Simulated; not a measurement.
## NTe: harmonic frequencies at the relaxed geometry, step by step

With the Python package of the program (0.2.0).

Notebook, run cell by cell (the value of a cell's last expression is shown):

**Cell 1**
```python
import itertools
import warnings

import dft
from ase.data import atomic_numbers, covalent_radii
import numpy as np
```

**Cell 2**
```python
BASIS_SET = 'def2-SVP'
XC = 'B3LYP'
```

**Cell 3**
```python
warnings.simplefilter('ignore', dft.DeckWarning)
```

**Cell 4**
```python
geometry_ang = [
    ('Te', (0.0, 0.0, 0.0)),
    ('N', (0.0, 0.0, 1.975)),
]
geometry = dft.Crystal.molecule()
for symbol, xyz in geometry_ang:
    geometry = geometry.atom(symbol, xyz)
```

**Cell 5**
```python
calculation = (
    geometry.calculation()
    .basis(gaussian=BASIS_SET)
    .functional(XC)
    .spin('collinear', total=1)
)
symbols = [site.symbol for site in geometry.cartesian_sites]
start = np.array([site.position_ang for site in geometry.cartesian_sites], dtype=float)
def progress(event):
    if event['event'] == 'relax_step':
        row = event['data']
        print(f'step {row["step"]:3d}  E = {row["lagrangian_ev"]:.6f} eV  largest force component {row["allowed_force_max_ev_ang"]:.4f} eV/A')
```

**Cell 6**
```python
rep = calculation.relax(force_tolerance=0.003).session().plan().execute(on_event=progress).report
end = np.array(rep['positions_ang'])

# pairs closer than 1.2 times the sum of covalent radii, before or after
radius = [covalent_radii[atomic_numbers[s]] for s in symbols]
span = lambda where, i, j: np.linalg.norm(where[i] - where[j])
bonded = [(i, j) for i, j in itertools.combinations(range(len(symbols)), 2) if min(span(start, i, j), span(end, i, j)) < 1.2 * (radius[i] + radius[j])]
print('pair        before    after (A)')
for i, j in bonded:
    print(f'{symbols[i]}{i}-{symbols[j]}{j}'.ljust(10), f'{span(start, i, j):8.4f} {span(end, i, j):8.4f}')
```
Output:
```text
step   1  E = -8781.007158 eV  largest force component 1.5839 eV/A
step   2  E = -8781.080629 eV  largest force component 0.4057 eV/A
step   3  E = -8781.084086 eV  largest force component 0.0933 eV/A
step   4  E = -8781.084258 eV  largest force component 0.0027 eV/A
pair        before    after (A)
Te0-N1       1.9750   1.8874
```

**Cell 7**
```python
# same settings at the minimum
minimum = dft.Crystal.molecule()
for symbol, place in zip(symbols, end):
    minimum = minimum.atom(symbol, place.tolist())
vibrating = (
    minimum.calculation()
    .basis(gaussian=BASIS_SET)
    .functional(XC)
    .spin('collinear', total=1)
    .phonons(temperatures=(100, 500, 100))
)
vib = vibrating.run(threads=1, pin='off').report['vibrations']
sums = vib['harmonic_sums']
modes = [m['omega_inv_cm'] for m in sums['modes_at_gamma'] if m['rigid_motion'] == 'no']
for number, w in enumerate(modes, start=1):
    print(f'mode {number:2d} {w:9.1f} 1/cm {w / 8065.544 * 1000:8.2f} meV')
print('imaginary modes:', sum(w < 0 for w in modes), ' zero-point energy:', round(sums['zero_point_energy_ev'], 4), 'eV')
print('T (K)   F_vib (eV)   S_vib (meV/K)   C_vib (meV/K)')
for row in zip(sums['temperatures_k'], sums['vibrational_free_energy_ev'], vib['entropy_ev_per_k'], vib['heat_capacity_ev_per_k']):
    print(f'{row[0]:6.1f} {row[1]:11.4f} {1000 * row[2]:13.4f} {1000 * row[3]:15.4f}')
```
Output:
```text
mode  1     730.0 1/cm    90.51 meV
imaginary modes: 0  zero-point energy: 0.0453 eV
T (K)   F_vib (eV)   S_vib (meV/K)   C_vib (meV/K)
 100.0      0.0453        0.0000          0.0003
 200.0      0.0452        0.0028          0.0126
 300.0      0.0445        0.0120          0.0339
 400.0      0.0427        0.0241          0.0500
 500.0      0.0396        0.0365          0.0604
```

Notes:
- Total energies depend on the basis set; only differences at equal settings carry meaning.
- The frequencies are harmonic and unscaled, in a modest basis. 
- def2 sets replace the cores of elements past krypton by effective core potentials.
- The species is open-shell (spin multiplicity 2).
- The expectation value of S² is noticeably off S(S+1) in at least one run, so that state is spin-contaminated.
- b3lyp holds the VWN-RPA fit, as in Gaussian; the form of ORCA and Turbomole is b3lyp5.
- The spin state was assumed, and another may lie lower.
- Timing: 25 s on 1 thread of Arm Neoverse V1, with other jobs on the host, peak memory 0.19 GiB.

(Lines on the test bed's own set-up are left out of the output.)
